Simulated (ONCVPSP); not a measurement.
# Pseudopotential generation for silicon: ONCV, LDA (Perdew-Wang 92)

Aim: build the potential from the settings below, then test how well it stands in for the atom: other configurations, scattering, ghost states and the plane-wave cutoff that it needs.

The numbers are computed with ONCVPSP 4.0.1.1 (patched build) (LDA (Perdew-Wang 92), scalar-relativistic, spin-unpolarised reference atom).

## 1. Starting point

Typed settings, in words:

```json
{"element": "silicon (Si, Z = 14)", "type": "optimised norm-conserving Vanderbilt (ONCV)", "frozen core": "[Ne]", "valence charge": "4", "reference configuration": "3s2 3p2", "partial waves": "3s: rc 1.75 bohr, ncon 4, nbas 7, qcut 3 1/bohr, 2 projectors, debl 3.8 Ha; 3p: rc 1.80 bohr, ncon 5, nbas 9, qcut 3.6 1/bohr, 3 projectors, debl 1.9 Ha; d scattering state at 0.03 Ha: rc 1.60 bohr, ncon 4, nbas 8, qcut 5.2 1/bohr, 1 projector", "local potential": "polynomial inside 1.35 bohr (lpopt 2, dvloc0 1 Ha)", "core correction": "Teter function, fcfact 4.5, rcfact 1.15"}
```

The outer shells as boxes (Hund's rule for the drawing; the calculation is spin-unpolarised):

```
[Ne] core
3s [↑↓]
3p [↑ ][↑ ][  ]
```

An earlier all-electron run gives the scale for the radii.

All-electron outer shells of the reference configuration (LDA (PZ), scalar-relativistic, ld1.x):

| shell | level (eV) | outermost node (bohr) | outermost maximum (bohr) |
| --- | --- | --- | --- |
| 2s | -138.73 | 0.15 | 0.45 |
| 2p | -95.60 | – | 0.39 |
| 3s | -10.88 | 0.72 | 1.77 |
| 3p | -4.17 | 0.72 | 2.14 |

## 2. The generation run

File Si.dat:

```
# ATOM AND REFERENCE CONFIGURATION
# atsym  z   nc   nv     iexc    psfile
  Si 14.00    3    2  -001012      upf
#
#   n    l    f
    1    0    2.00
    2    0    2.00
    2    1    6.00
    3    0    2.00
    3    1    2.00
#
# PSEUDOPOTENTIAL AND OPTIMIZATION
# lmax
    2
#
#   l,   rc,      ep,       ncon, nbas, qcut
    0    1.75    0.00    4    7    3.00
    1    1.80    0.00    5    9    3.60
    2    1.60    0.03    4    8    5.20
#
# LOCAL POTENTIAL
# lloc, lpopt,  rc(5),   dvloc0
    4    2    1.35    1.00
#
# VANDERBILT-KLEINMAN-BYLANDER PROJECTORs
# l, nproj, debl
    0    2    3.80
    1    3    1.90
    2    1    1.80
#
# MODEL CORE CHARGE
# icmod, fcfact, rcfact
    3    4.50    1.15
#
# LOG DERIVATIVE ANALYSIS
# epsh1, epsh2, depsh
   -2.00    5.00    0.02
#
# OUTPUT GRID
# rlmax, drl
    6.00    0.01
#
# TEST CONFIGURATIONS
# ncnf
    4
# nvcnf
#   n    l    f
    2
    3    0    2.00
    3    1    1.00
#
    2
    3    0    2.00
    3    1    0.00
#
    2
    3    0    1.00
    3    1    0.00
#
    2
    3    0    2.00
    3    1    1.50
#
```

Command:

```sh
$ oncvpsp.x < Si.dat > Si.out
```

Output in Si.out (without the consistency checks and plot data):

```text
ONCVPSP  (Optimized Norm-Conservinng Vanderbilt PSeudopotential)
scalar-relativistic version 4.0.1.1, modified

#   n    l    f        energy (Ha)
    1    0    2.00    -6.5357271E+01
    2    0    2.00    -5.0987344E+00
    2    1    6.00    -3.5135690E+00
    3    0    2.00    -3.9979966E-01
    3    1    2.00    -1.5298098E-01

Reference configufation results
  iterations    24
  all-electron total energy (Ha)   -2.88821565D+02

Begin loop to  construct optimized pseudo wave functions
and semi-local pseudopoentials for all angular momenta

   Wellstate for l =  0  n =  5
     eigenvalue =   3.4002
     asymptotic potential =   3.9002
     half-point radius =  3.0172

Calculating optimized projector #   1

 for l=   0

    Fraction of norm inside rc  0.350993
    Optimizing pswf for qcut=   3.00 a_B^-1,  ecut=   4.51 Ha
    Residual kinetic energy error=  1.13D-02 Ha

    Energy error per electron        Cutoff
         Ha          eV             Ha
         0.01000     0.27211        4.72
         0.00100     0.02721       25.97
         0.00010     0.00272       36.94
         0.00001     0.00027       43.32

Calculating optimized projector #   2

 for l=   0

    Fraction of norm inside rc  0.119860
    Optimizing pswf for qcut=   3.00 a_B^-1,  ecut=   4.51 Ha
    Residual kinetic energy error=  2.07D-01 Ha

    Energy error per electron        Cutoff
         Ha          eV             Ha
         0.01000     0.27211       15.21
         0.00100     0.02721       37.05
         0.00010     0.00272       46.19
         0.00001     0.00027       52.15

   Wellstate for l =  1  n =  5
     eigenvalue =   1.7470
     asymptotic potential =   2.2470
     half-point radius =  4.3543

   Wellstate for l =  1  n =  6
     eigenvalue =   3.6470
     asymptotic potential =   4.1470
     half-point radius =  3.9830

Calculating optimized projector #   1

 for l=   1

    Fraction of norm inside rc  0.211658
    Optimizing pswf for qcut=   3.61 a_B^-1,  ecut=   6.51 Ha
    Residual kinetic energy error=  1.51D-04 Ha

    Energy error per electron        Cutoff
         Ha          eV             Ha
         0.01000     0.27211        2.12
         0.00100     0.02721        3.30
         0.00010     0.00272        7.42
         0.00001     0.00027       28.44

Calculating optimized projector #   2

 for l=   1

    Fraction of norm inside rc  0.128352
    Optimizing pswf for qcut=   3.61 a_B^-1,  ecut=   6.51 Ha
    Residual kinetic energy error=  4.26D-03 Ha

    Energy error per electron        Cutoff
         Ha          eV             Ha
         0.01000     0.27211        4.20
         0.00100     0.02721       55.83
         0.00010     0.00272       98.42
         0.00001     0.00027      108.70

Calculating optimized projector #   3

 for l=   1

    Fraction of norm inside rc  0.092094
    Optimizing pswf for qcut=   3.61 a_B^-1,  ecut=   6.51 Ha
    Residual kinetic energy error=  2.63D-02 Ha

    Energy error per electron        Cutoff
         Ha          eV             Ha
         0.01000     0.27211       21.69
         0.00100     0.02721      111.51
         0.00010     0.00272      129.57
         0.00001     0.00027      140.88

   Wellstate for l =  2  n =  3
     eigenvalue =   0.0300
     asymptotic potential =   0.5300
     half-point radius = 48.4494

Calculating optimized projector #   1

 for l=   2

    Fraction of norm inside rc  0.001593
    Optimizing pswf for qcut=   5.19 a_B^-1,  ecut=  13.46 Ha
    Residual kinetic energy error=  1.27D-05 Ha

    Energy error per electron        Cutoff
         Ha          eV             Ha
         0.01000     0.27211        0.36
         0.00100     0.02721        2.84
         0.00010     0.00272        8.39
         0.00001     0.00027       14.20

Construct Vanderbilt / Kleinmman-Bylander projectors

B matrix Hermiticity error, ll=   0
   1   2   -1.8091E-04

  Orthonormal projector coefficients  5.2597E+00  1.3617E+00

B matrix Hermiticity error, ll=   1
   1   2   -6.0591E-05
   1   3    1.0237E-04
   2   3    6.8796E-05

  Orthonormal projector coefficients -3.5514E+01  4.4750E+00  5.7917E-01

Model core correction analysis
  based on d2Exc/dn_idn_j

d2excae - all-electron derivatives

   -3.435630D-02   -2.709418D-02
   -2.709553D-02   -2.627966D-02

d2excps - pseudofunction derivatives with no core correction

   -3.969833D-02   -3.001556D-02
   -3.001869D-02   -2.789169D-02

rms 2nd derivative error    3.471864E-03

rmatch, rhocmatch    1.2054    0.6519

Teter function model core charge with specified parameters

d2excps - pseudofunction derivatives with core correction

   -3.689280D-02   -2.864109D-02
   -2.864305D-02   -2.718948D-02

rms 2nd derivative error    1.735615E-03

Pseudoatom total energy   -3.774139

Diagnostic tests using Vanderbilt-Kleinman-Bylander pseudopotentials
  1 or more projectors used as specified by nproj input data

   l    rcore       rmatch      e in        delta e   norm test  slope test

   0   1.7570946   1.8104438  -0.3997997  -0.0000019   1.0000204   1.0000929
   0   1.7570946   1.8104438   3.4002003   0.0000399   1.0002272   1.0002272

   1   1.8104438   1.8654128  -0.1529810   0.0000007   1.0000209   1.0000128
   1   1.8104438   1.8654128   1.7470190   0.0000008   1.0001513   1.0001513
   1   1.8104438   1.8654128   3.6470190   0.0000493   1.0001639   1.0001639

   2   1.6062955   1.6550661   0.0300000   0.0000077   1.0000015   1.0000015

 Testing for bound ghosts
   n   l    E NL Schr. Eq   E Basis Diag.   E Cutoff

   1   0       -0.399802       -0.393455     60.43

       1                       -1.291238    151.88  WARNING - GHOST(-)
   2   1       -0.152980       -0.130409    151.88

 Testing for highly-localized positive-energy ghosts
       l    <radius>/rc     E Basis Diag.   E Cutoff

       1        0.910765       80.264118    151.88  WARNING - GHOST(+)

Test configuration 0

   n   l     f        eae           eps        diff
   1   0  2.0000  -65.35727083
   2   0  2.0000   -5.09873440
   2   1  6.0000   -3.51356899
   3   0  2.0000   -0.39979966   -0.39980152   -1.87D-06
   3   1  2.0000   -0.15298098   -0.15298024    7.44D-07

    Total energies and differences
      AE_ref= -2.88821565D+02  AE_tst= -2.88821565D+02  dif=  0.00D+00
      PS_ref= -3.77413901D+00  PS_tst= -3.77413901D+00  dif=  0.00D+00
      PSP excitation error=  0.00D+00

Test configuration 1

   n   l     f        eae           eps        diff
   1   0  2.0000  -65.71359614
   2   0  2.0000   -5.44802722
   2   1  6.0000   -3.86347150
   3   0  2.0000   -0.70200597   -0.70163027    3.76D-04
   3   1  1.0000   -0.43168027   -0.43139731    2.83D-04

    Total energies and differences
      AE_ref= -2.88821565D+02  AE_tst= -2.88534085D+02  dif=  2.87D-01
      PS_ref= -3.77413901D+00  PS_tst= -3.48673528D+00  dif=  2.87D-01
      PSP excitation error=  7.62D-05

Test configuration 2

   n   l     f        eae           eps        diff
   1   0  2.0000  -66.16404174
   2   0  2.0000   -5.88265798
   2   1  6.0000   -4.29934030
   3   0  2.0000   -1.05319112   -1.05127289    1.92D-03

    Total energies and differences
      AE_ref= -2.88821565D+02  AE_tst= -2.87942142D+02  dif=  8.79D-01
      PS_ref= -3.77413901D+00  PS_tst= -2.89561167D+00  dif=  8.79D-01
      PSP excitation error=  8.96D-04

Test configuration 3

   n   l     f        eae           eps        diff
   1   0  2.0000  -66.74319790
   2   0  2.0000   -6.43666669
   2   1  6.0000   -4.85429247
   3   0  1.0000   -1.45855800   -1.45238286    6.18D-03

    Total energies and differences
      AE_ref= -2.88821565D+02  AE_tst= -2.86687571D+02  dif=  2.13D+00
      PS_ref= -3.77413901D+00  PS_tst= -1.64471015D+00  dif=  2.13D+00
      PSP excitation error=  4.56D-03

Test configuration 4

   n   l     f        eae           eps        diff
   1   0  2.0000  -65.52264547
   2   0  2.0000   -5.26156034
   2   1  6.0000   -3.67662857
   3   0  2.0000   -0.54350180   -0.54339943    1.02D-04
   3   1  1.5000   -0.28508832   -0.28502325    6.51D-05

    Total energies and differences
      AE_ref= -2.88821565D+02  AE_tst= -2.88712723D+02  dif=  1.09D-01
      PS_ref= -3.77413901D+00  PS_tst= -3.66530363D+00  dif=  1.09D-01
      PSP excitation error=  6.58D-06
```

Run time: 5 s. Hardware: 1 thread of Neoverse-N1, shared host.

All-electron and pseudo partial waves u(r) = r·R(r), from the program's wave files:

| r (bohr) | 3p AE | 3p PS | 3s AE | 3s PS |
| --- | --- | --- | --- | --- |
| 0.090 | -0.0892 | 0.0031 | 0.1457 | 0.0239 |
| 0.180 | -0.2003 | 0.0125 | -0.0822 | 0.0502 |
| 0.270 | -0.2568 | 0.0279 | -0.2680 | 0.0806 |
| 0.360 | -0.2579 | 0.0491 | -0.3423 | 0.1150 |
| 0.450 | -0.2192 | 0.0755 | -0.3231 | 0.1521 |
| 0.540 | -0.1558 | 0.1064 | -0.2429 | 0.1905 |
| 0.630 | -0.0792 | 0.1412 | -0.1295 | 0.2293 |
| 0.720 | 0.0026 | 0.1793 | -0.0025 | 0.2690 |
| 0.810 | 0.0845 | 0.2198 | 0.1252 | 0.3114 |
| 0.900 | 0.1630 | 0.2619 | 0.2454 | 0.3585 |
| 0.990 | 0.2361 | 0.3045 | 0.3537 | 0.4114 |
| 1.080 | 0.3027 | 0.3469 | 0.4478 | 0.4694 |
| 1.170 | 0.3624 | 0.3882 | 0.5272 | 0.5294 |
| 1.260 | 0.4149 | 0.4281 | 0.5921 | 0.5872 |
| 1.350 | 0.4604 | 0.4660 | 0.6433 | 0.6382 |
| 1.440 | 0.4992 | 0.5010 | 0.6821 | 0.6791 |
| 1.530 | 0.5316 | 0.5320 | 0.7095 | 0.7085 |
| 1.620 | 0.5581 | 0.5582 | 0.7270 | 0.7268 |
| 1.710 | 0.5793 | 0.5793 | 0.7358 | 0.7358 |
| 1.800 | 0.5954 | 0.5954 | 0.7372 | 0.7372 |
| 1.890 | 0.6071 | 0.6071 | 0.7323 | 0.7323 |
| 1.980 | 0.6148 | 0.6148 | 0.7222 | 0.7222 |
| 2.070 | 0.6189 | 0.6189 | 0.7078 | 0.7078 |
| 2.160 | 0.6199 | 0.6199 | 0.6900 | 0.6899 |
| 2.250 | 0.6182 | 0.6181 | 0.6694 | 0.6694 |
| 2.340 | 0.6140 | 0.6140 | 0.6469 | 0.6469 |

Densities times 4π (e/bohr³); a dash where the program caps the true core:

| r (bohr) | pseudo valence | true core | model core |
| --- | --- | --- | --- |
| 0.090 | 0.1431 | – | 2.895 |
| 0.270 | 0.1996 | – | 2.601 |
| 0.450 | 0.2847 | – | 2.095 |
| 0.630 | 0.3654 | – | 1.506 |
| 0.810 | 0.4429 | – | 0.9582 |
| 0.990 | 0.5347 | 2.56 | 0.533 |
| 1.170 | 0.6296 | 0.8165 | 0.2543 |
| 1.350 | 0.6853 | 0.2619 | 0.1009 |
| 1.530 | 0.6707 | 0.08471 | 0.03143 |
| 1.710 | 0.5998 | 0.02769 | 0.006864 |
| 1.890 | 0.5066 | 0.00914 | 0.0007498 |
| 2.070 | 0.4126 | 0.003046 | 9.065e-07 |
| 2.250 | 0.328 | 0.001024 | 5.657e-05 |

## 3. The configuration tests of the same run

Excitation and ionisation energies from 3s2 3p2, with the error of the potential.

```csv
valence configuration,charge,ΔE all-electron (eV),error AE − PS (meV)
3s2 3p1,+1,7.823,+2.1
3s2 3p0,+2,23.930,+24
3s1 3p0,+3,58.069,+124
3s2 3p1.5,+0.5,2.962,+0.2
```

## 4. Does it scatter like the atom?

Taken from the files of the generation run. The phase is arctan(r·R′/R) of the radial function R, unwrapped, with energies in Ha. A pole is an energy at which the radial function vanishes at the test radius. The pseudo phase is shifted by a multiple of π to meet the all-electron one at the reference energy. Levels narrower than the energy grid can be missing from the poles. The last column is the largest difference on the grid between −0.5 and +0.5 Ha.

| channel | radius (bohr) | reference (Ha) | poles AE | poles PS | window around the reference with phases within 0.05 rad (Ha) | largest difference near zero (rad) |
| --- | --- | --- | --- | --- | --- | --- |
| s | 1.78 | -0.40 | 1.79 | 1.78 | below 4.6 | 0.001 |
| p | 1.83 | -0.15 | 2.01 | -1.29, 2.01 | above -1.2 | 0.000 |
| d | 1.63 | 0.03 | 2.84 | 3.05 | below 3.6 | 0.001 |

Phases (rad) along the scan:

| E (Ha) | d AE | d PS | s AE | s PS |
| --- | --- | --- | --- | --- |
| -1.98 | 1.161 | 1.162 | 0.992 | 0.987 |
| -1.62 | 1.110 | 1.111 | 0.828 | 0.824 |
| -1.26 | 1.040 | 1.042 | 0.533 | 0.529 |
| -0.90 | 0.938 | 0.939 | 0.008 | 0.006 |
| -0.54 | 0.778 | 0.778 | -0.606 | -0.606 |
| -0.18 | 0.507 | 0.507 | -1.005 | -1.005 |
| 0.18 | 0.057 | 0.057 | -1.223 | -1.223 |
| 0.54 | -0.495 | -0.492 | -1.351 | -1.352 |
| 0.90 | -0.909 | -0.903 | -1.437 | -1.438 |
| 1.26 | -1.157 | -1.148 | -1.500 | -1.501 |
| 1.62 | -1.308 | -1.297 | -1.550 | -1.551 |
| 1.98 | -1.411 | -1.396 | -1.594 | -1.595 |
| 2.34 | -1.486 | -1.468 | -1.635 | -1.636 |
| 2.70 | -1.548 | -1.525 | -1.677 | -1.678 |
| 3.06 | -1.604 | -1.572 | -1.724 | -1.724 |
| 3.42 | -1.658 | -1.616 | -1.782 | -1.782 |
| 3.78 | -1.718 | -1.657 | -1.861 | -1.862 |
| 4.14 | -1.792 | -1.701 | -1.984 | -1.990 |
| 4.50 | -1.896 | -1.750 | -2.211 | -2.243 |
| 4.86 | -2.067 | -1.808 | -2.700 | -2.854 |

## 5. Convergence and ghost test

Read off the output, the cutoffs (Ha) at which the residual kinetic energy of the hardest occupied pseudo-wave falls to 1 and 0.1 mHa per electron: 26 Ha and 37 Ha.

The program's own ghost test: GHOST(-) flagged for p at -35.1 eV; GHOST(+) flagged for p at 2184.1 eV.

Cutoff (Ha) at which the first wave of each channel reaches a given error (Ha per electron):

| error | s | p | d |
| --- | --- | --- | --- |
| 1.0e-02 | 4.7 | 2.1 | 0.4 |
| 3.2e-03 | 10.8 | 2.7 | 1.2 |
| 1.0e-03 | 26.0 | 3.3 | 2.8 |
| 3.2e-04 | 32.9 | 4.2 | 5.4 |
| 1.0e-04 | 36.9 | 7.4 | 8.4 |
| 3.2e-05 | 40.1 | 15.1 | 11.2 |
| 1.0e-05 | 43.3 | 28.4 | 14.2 |

## 6. Results

```
                                                quantity                  value
  cutoffs for 1 and 0.1 mHa per electron, occupied waves        26 Ha and 37 Ha
                                            bound ghosts         p at -35.14 eV
                                          GHOST(+) flags           p at 2184 eV
                            largest test error (AE − PS)  +124 meV, for 3s1 3p0
largest phase difference near zero energy, channels read              0.001 rad
 rms error of d²Exc/dn², without and with the model core      3.47 and 1.74 mHa
```

It has a bound ghost (p), a state that the atom doesn't have, and that rules the file out. The worst unpolarised test, 3s1 3p0, is off by 124 meV on 58.1 eV; by total energies transferability rates as fair for so large an energy. That test lies far up in energy; among those under 40 eV, nearer to bonding, the largest error is 24 meV. It counts as of middling hardness, with 26 Ha needed at the looser tolerance. At the looser tolerance the 3s wave is the slowest; 3p needs 3 Ha. Near zero energy the phases of the channels with partial waves agree within 0.001 rad. The pseudo curves have a pole with no partner nearby in the atom's: p at -1.29 Ha. The program also flags highly localised states, GHOST(+) (p).
